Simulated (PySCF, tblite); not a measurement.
**C₅H₇ClGeO₂: geometry, infrared bands and NMR shifts**

Aim: predict the infrared bands and NMR shifts of C₅H₇ClGeO₂ (`O=[C]1[GeH2][CH]=CO[C@@H]1CCl`).

Computed with tblite 0.8.0 and PySCF 2.14.0, with density-fitted response routines of our own, on a single molecule in the gas phase. Atoms count from 0, in the outputs and in this text.

## Step 1: Starting geometry

16 atoms, charge 0, multiplicity 1; geometry from: force field or distance geometry start.

Bonds of the start (Å): O0–C1 1.22, C1–Ge2 1.92, Ge2–C3 1.92, C3–C4 1.32, C4–O5 1.42, O5–C6 1.43, C6–C7 1.54, C7–Cl8 1.78, C6–C1 1.50, Ge2–H9 1.54, Ge2–H10 1.55, C3–H11 1.08, C4–H12 1.08, C6–H13 1.11, C7–H14 1.10, C7–H15 1.12.

## Step 2: Geometry optimisation with GFN2-xTB

Job settings and geometry (Å):

```
{"job": {"kind": "relax", "xc": "GFN2-xTB", "basis": "xTB"}, "charge": 0, "multiplicity": 1}
O     -0.975400    -2.395600    -0.488500
C     -0.387900    -1.338900    -0.331000
Ge     1.256800    -1.316700     0.664600
C      1.813700     0.494700     0.366500
C      1.217700     1.249100    -0.535900
O      0.082500     0.843500    -1.279100
C     -0.945400    -0.038000    -0.819500
C     -1.774300     0.635000     0.284900
Cl    -2.535900     2.118000    -0.333200
H      2.267600    -2.298500     0.046200
H      0.991200    -1.598700     2.161800
H      2.688500     0.847200     0.895000
H      1.638700     2.223200    -0.750400
H     -1.611200    -0.256000    -1.680200
H     -1.146200     0.896200     1.155300
H     -2.588000    -0.055500     0.632000
```

The run is started by

```console
$ OMP_NUM_THREADS=1 python probes_run.py task.json out
```

The driver reads the jobs from task.json and runs them one after another.

**Question.** This job is followed by: GFN2-xTB harmonic vibrations, gas phase; GIAO PBE0/pcSseg-1 NMR shielding, non-relativistic, gas phase. Predict these results of the whole session: strongest single infrared mode (GFN2-xTB); zero-point energy (GFN2-xTB); ¹³C shifts against TMS (PBE0/pcSseg-1); ¹H shifts against TMS (PBE0/pcSseg-1); ¹⁷O shifts against H2O (PBE0/pcSseg-1); ⁷³Ge shifts against GeMe4 (PBE0/pcSseg-1); ³⁵Cl shifts against HCl (PBE0/pcSseg-1).

The runs gave:

```
                                 quantity                                         value
strongest single infrared mode (GFN2-xTB)                         2032 cm⁻¹, 381 km/mol
             zero-point energy (GFN2-xTB)                                 65.2 kcal/mol
   ¹³C shifts against TMS (PBE0/pcSseg-1)            242.1, 164.3, 95.1, 93.1, 46.1 ppm
    ¹H shifts against TMS (PBE0/pcSseg-1)  7.33, 4.95, 4.76, 4.59, 4.30, 3.98, 3.19 ppm
   ¹⁷O shifts against H2O (PBE0/pcSseg-1)                              872.2, 157.1 ppm
⁷³Ge shifts against GeMe4 (PBE0/pcSseg-1)                                      -251 ppm
  ³⁵Cl shifts against HCl (PBE0/pcSseg-1)                                        71 ppm
```

In words: Relaxing lowered the energy by 0.391 eV in 115 steps; the close pair that moved most is C4–O5, from 1.416 to 1.348 Å. No mode is imaginary among the 42: a minimum at this level. The strongest single mode, at 2032 cm⁻¹, moves mainly H9. Unscaled tight-binding wavenumbers are off by several per cent, some by more. Its intensities can rank the bands wrongly. The most deshielded hydrogen is H12 (hydrogen on an alkene carbon bearing oxygen), at 7.33 ppm: olefinic region. At PBE0/pcSseg-1: The widest tensor belongs to O0: span 1798 ppm, with a paramagnetic part of -935 ppm. Spin-orbit coupling is left out, which matters for shieldings and couplings at and beside the heavy atoms.

Wall-clock times with 16 atoms in the input: PBE0/pcSseg-1 NMR shielding in PySCF, 90 s, on one thread of Arm Neoverse N1. The hosts were shared, so the times are rough.
